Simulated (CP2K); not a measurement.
**CH3GeN (SMILES [CH]1=[N][GeH2]1), run twice**

Aim: energy and gradient of CH3GeN at MNDO.

The results are computed with CP2K 2026.2.

### Step 1. The system as given

CH3GeN: 6 atoms, total charge 0, spin state singlet. As SMILES, `[CH]1=[N][GeH2]1`. Geometry: a rough force-field guess.

Bond lengths: C1–N2 1.455 Å, C1–Ge3 1.845 Å, N2–Ge3 1.748 Å, C1–H4 1.066 Å, Ge3–H5 1.566 Å, Ge3–H6 1.573 Å. Angles: C1–N2–Ge3 69.6°, N2–C1–Ge3 62.7°, C1–Ge3–N2 47.7°, N2–C1–H4 152.3°, Ge3–C1–H4 145.0°, C1–Ge3–H5 104.2°, C1–Ge3–H6 104.4°, N2–Ge3–H5 117.2°, N2–Ge3–H6 117.3°, H5–Ge3–H6 124.5°.

### Step 2. The input as first written

File molecule.xyz:

```xyz
6

C      0.208500    -1.003300     0.123300
N     -1.205700    -0.758700    -0.115500
Ge    -0.317100     0.746800    -0.129900
H      1.038500    -1.650000     0.296100
H      0.366500     1.161500    -1.476300
H     -0.048700     1.439600     1.256200
```

File mol.inp:

```
&GLOBAL
 PROJECT_NAME mol
 RUN_TYPE ENERGY_FORCE
 PRINT_LEVEL MEDIUM
&END GLOBAL

&FORCE_EVAL
 METHOD QS
 &DFT
  CHARGE 1
  &QS
   METHOD MNDO
   EPS_DEFAULT 1.0E-10
   &SE
    &COULOMB
     CUTOFF [angstrom] 50
     RC_RANGE [angstrom] 0
    &END COULOMB
    &EXCHANGE
     CUTOFF [angstrom] 50
     RC_RANGE [angstrom] 0
    &END EXCHANGE
   &END SE
  &END QS
  &POISSON
   PERIODIC NONE
   POISSON_SOLVER ANALYTIC
  &END POISSON
  &SCF
   SCF_GUESS ATOMIC
   EPS_SCF 1.0E-07
   MAX_SCF 80
   ADDED_MOS 4
   &DIAGONALIZATION
    ALGORITHM STANDARD
   &END DIAGONALIZATION
   &MIXING
    METHOD DIRECT_P_MIXING
    ALPHA 0.4
   &END MIXING
  &END SCF
  &PRINT
   &MOMENTS
    PERIODIC F
    REFERENCE COM
    MAX_MOMENT 1
   &END MOMENTS
   &MO ON
    ENERGIES T
    OCCUPATION_NUMBERS T
    NDIGITS 6
    &EACH
     QS_SCF 0
    &END EACH
    ADD_LAST NUMERIC
   &END MO
   &HIRSHFELD OFF
   &END HIRSHFELD
  &END PRINT
 &END DFT
 &SUBSYS
  &CELL
   ABC 14.2 15.1 14.7
   PERIODIC NONE
  &END CELL
  &TOPOLOGY
   COORD_FILE_NAME molecule.xyz
   COORD_FILE_FORMAT XYZ
   &CENTER_COORDINATES
   &END CENTER_COORDINATES
  &END TOPOLOGY
 &END SUBSYS
 &PRINT
  &FORCES ON
  &END FORCES
 &END PRINT
&END FORCE_EVAL
```

The run is started by

```console
OMP_NUM_THREADS=1 cp2k.psmp -i mol.inp -o mol.out
```

The log of the run:

```text
CP2K| version string:                                       CP2K version 2026.2
 CP2K| Input file name                                                   mol.inp

 GLOBAL| Basis set file name                                           BASIS_SET
 GLOBAL| Potential file name                                           POTENTIAL
 GLOBAL| Coordinate file name                                       molecule.xyz
 GLOBAL| Method name                                                        CP2K
 GLOBAL| Project name                                                        mol
 GLOBAL| Run type                                                   ENERGY_FORCE
 GLOBAL| FFT library                                                       FFTW3
 GLOBAL| Diagonalization library                                       ScaLAPACK
 GLOBAL| Global print level                                               MEDIUM
 GLOBAL| Total number of message passing processes                             1
 GLOBAL| Number of threads for this process                                    1
 GLOBAL| CPU model name                                 Intel(R) Xeon(R) 6975P-C

 CELL| Volume [angstrom^3]:                                          3151.974000
 CELL| Vector a [angstrom]:      14.200     0.000     0.000   |a| =    14.200000
 CELL| Vector b [angstrom]:       0.000    15.100     0.000   |b| =    15.100000
 CELL| Vector c [angstrom]:       0.000     0.000    14.700   |c| =    14.700000
 CELL| Angle (b,c), alpha [degree]:                                    90.000000
 CELL| Angle (a,c), beta  [degree]:                                    90.000000
 CELL| Angle (a,b), gamma [degree]:                                    90.000000
 CELL| Numerically orthorhombic:                                             YES
 CELL| Periodicity                                                          NONE

 GENERATE|  Preliminary Number of Bonds generated:                             0
 GENERATE|  Achieved consistency in connectivity generation.

                                   2008 - 2015

 SEMIEMPIRICAL|                             Coulomb Integral cutoff/taper values
 SEMIEMPIRICAL| Cutoff [a.u.]                                             94.486
 SEMIEMPIRICAL| Taper  [a.u.]                                             94.486
 SEMIEMPIRICAL| Range  [a.u.]                                              0.000

 SEMIEMPIRICAL|                            Exchange Integral cutoff/taper values
 SEMIEMPIRICAL| Cutoff [a.u.]                                             94.486
 SEMIEMPIRICAL| Taper  [a.u.]                                             94.486
 SEMIEMPIRICAL| Range  [a.u.]                                              0.000

 *******************************************************************************
 *   ___                                                                       *
 *  /   \                                                                      *
 * [ABORT]                                                                     *
 *  \___/            Use the LSD option for an odd number of electrons         *
 *    |                                                                        *
 *  O/|                                                                        *
 * /| |                                                                        *
 * / \                                                   qs_environment.F:2033 *
 *******************************************************************************

 ===== Routine Calling Stack =====

            2 qs_init_subsys
            1 CP2K
```

Run time: 0.82 s. Hardware: 1 thread of Intel Xeon 6975P-C (Granite Rapids), shared host; peak memory 0.17 GiB.

### Step 3. Diagnosis

The input was rejected.

The telling line is `\___/            Use the LSD option for an odd number of electrons`. Cause: the electron count doesn't fit the spin or reference typed: an even count needs an odd multiplicity, an odd count an even one. To mend it: charge 0 in place of 1. That is the species meant; for the charge typed, the multiplicity would have to change.

### Step 4. The mended input

molecule.xyz is that of step 2.

File gas.inp:

```
&GLOBAL
    PROJECT gas
    RUN_TYPE ENERGY_FORCE
    PRINT_LEVEL MEDIUM
&END

&FORCE_EVAL
    METHOD Quickstep
    &DFT
        &QS
            METHOD MNDO
            EPS_DEFAULT 1.0E-10
            &SE
                &COULOMB
                    CUTOFF [angstrom] 50
                    RC_RANGE [angstrom] 0
                &END
                &EXCHANGE
                    CUTOFF [angstrom] 50
                    RC_RANGE [angstrom] 0
                &END
            &END
        &END
        &POISSON
            PERIODIC NONE
            POISSON_SOLVER ANALYTIC
        &END
        &SCF
            SCF_GUESS ATOMIC
            EPS_SCF 1.0E-07
            MAX_SCF 80
            ADDED_MOS 4
            &DIAGONALIZATION
                ALGORITHM STANDARD
            &END
            &MIXING
                METHOD DIRECT_P_MIXING
                ALPHA 0.4
            &END
        &END
        &PRINT
            &MOMENTS
                PERIODIC F
                REFERENCE COM
                MAX_MOMENT 1
            &END
            &MO ON
                ENERGIES T
                OCCUPATION_NUMBERS T
                NDIGITS 6
                &EACH
                    QS_SCF 0
                &END
                ADD_LAST NUMERIC
            &END
            &HIRSHFELD OFF
            &END
        &END
    &END
    &SUBSYS
        &CELL
            ABC 14.2 15.1 14.7
            PERIODIC NONE
        &END
        &TOPOLOGY
            COORD_FILE_NAME molecule.xyz
            COORD_FILE_FORMAT XYZ
            &CENTER_COORDINATES
            &END
        &END
    &END
    &PRINT
        &FORCES ON
        &END
    &END
&END
```

The run is started by

```console
OMP_NUM_THREADS=1 cp2k.psmp -i gas.inp -o gas.out
```

The log of the run:

```text
CP2K| version string:                                       CP2K version 2026.2
[...]
 GLOBAL| Method name                                                        CP2K
[...]
 GLOBAL| Run type                                                   ENERGY_FORCE
[...]
                             - Atoms:                                          6
[...]
                             - Spherical basis functions:                     15
[...]
 Number of electrons:                                                         16
[...]
     1 P_Mix/Diag. 0.40E+00    0.0     0.75685561       -12.7959755561 -1.28E+01
[...]
    24 DIIS/Diag.  0.76E-07    0.0     0.00000005       -16.6333333661 -1.56E-13
  *** SCF run converged in    24 steps ***
  Core-core repulsion energy [eV]:                            654.15490637687594
  Core Hamiltonian energy [eV]:                              -706.29716690605983
  Two-electron integral energy [eV]:                         -800.94751702091685
  Electronic energy [eV]:                                   -1106.77092541651837
  Total energy [eV]:                                         -452.61601903964231
  Atomic reference energy [eV]:                               458.00436973929772
  Heat of formation [kcal/mol]:                               124.25832888941451
[...]
 SE_DIPOLE| Moment [Debye]         -1.33521076      -2.45406238       0.05584656
 SE_DIPOLE| Derivative [a.u.]       0.00000000       0.00000000       0.00000000
 ENERGY| Total FORCE_EVAL ( QS ) energy [hartree]            -16.633333366123178
 FORCES| Atomic forces [hartree/bohr]
 FORCES|   Atom     x               y               z               |f|
 FORCES|      1 -1.52468572E-01  6.15944798E-02 -3.01525004E-02   1.67181694E-01
 FORCES|      2  1.22658230E-01 -1.17951355E-01  3.01847456E-02   1.72825584E-01
 FORCES|      3  7.93881821E-02  7.01764548E-02  6.98534100E-03   1.06188574E-01
 FORCES|      4 -1.90070653E-02 -2.27426592E-02  1.81050568E-05   2.96394569E-02
 FORCES|      5 -1.75548561E-02  6.45798018E-03  1.25070842E-02   2.25012364E-02
 FORCES|      6 -1.30159187E-02  2.46509966E-03 -1.95427755E-02   2.36095516E-02
 FORCES| Sum     1.24900090E-16 -3.88578059E-16 -2.77555756E-17
 FORCES| Total atomic force                                       4.09100614E-16
[...]
```

Run time: 0.92 s. Hardware: 1 thread of Intel Xeon 6975P-C (Granite Rapids), shared host; peak memory 0.19 GiB.

### Step 5. Summary of results

Level: MNDO.

| quantity | value |
| --- | --- |
| total energy | -16.63333 Eh |
| dipole moment | 2.79 D |
| HOMO energy | -8.98 eV |
| LUMO energy | 0.16 eV |
| HOMO–LUMO gap | 9.14 eV |
| heat of formation at this unrelaxed shape | 124.3 kcal/mol |
| largest force on an atom | 8.887 eV/Å |

**Reading.** The largest force is 8.89 eV/Å: the shape isn't a stationary point for this species at this level.
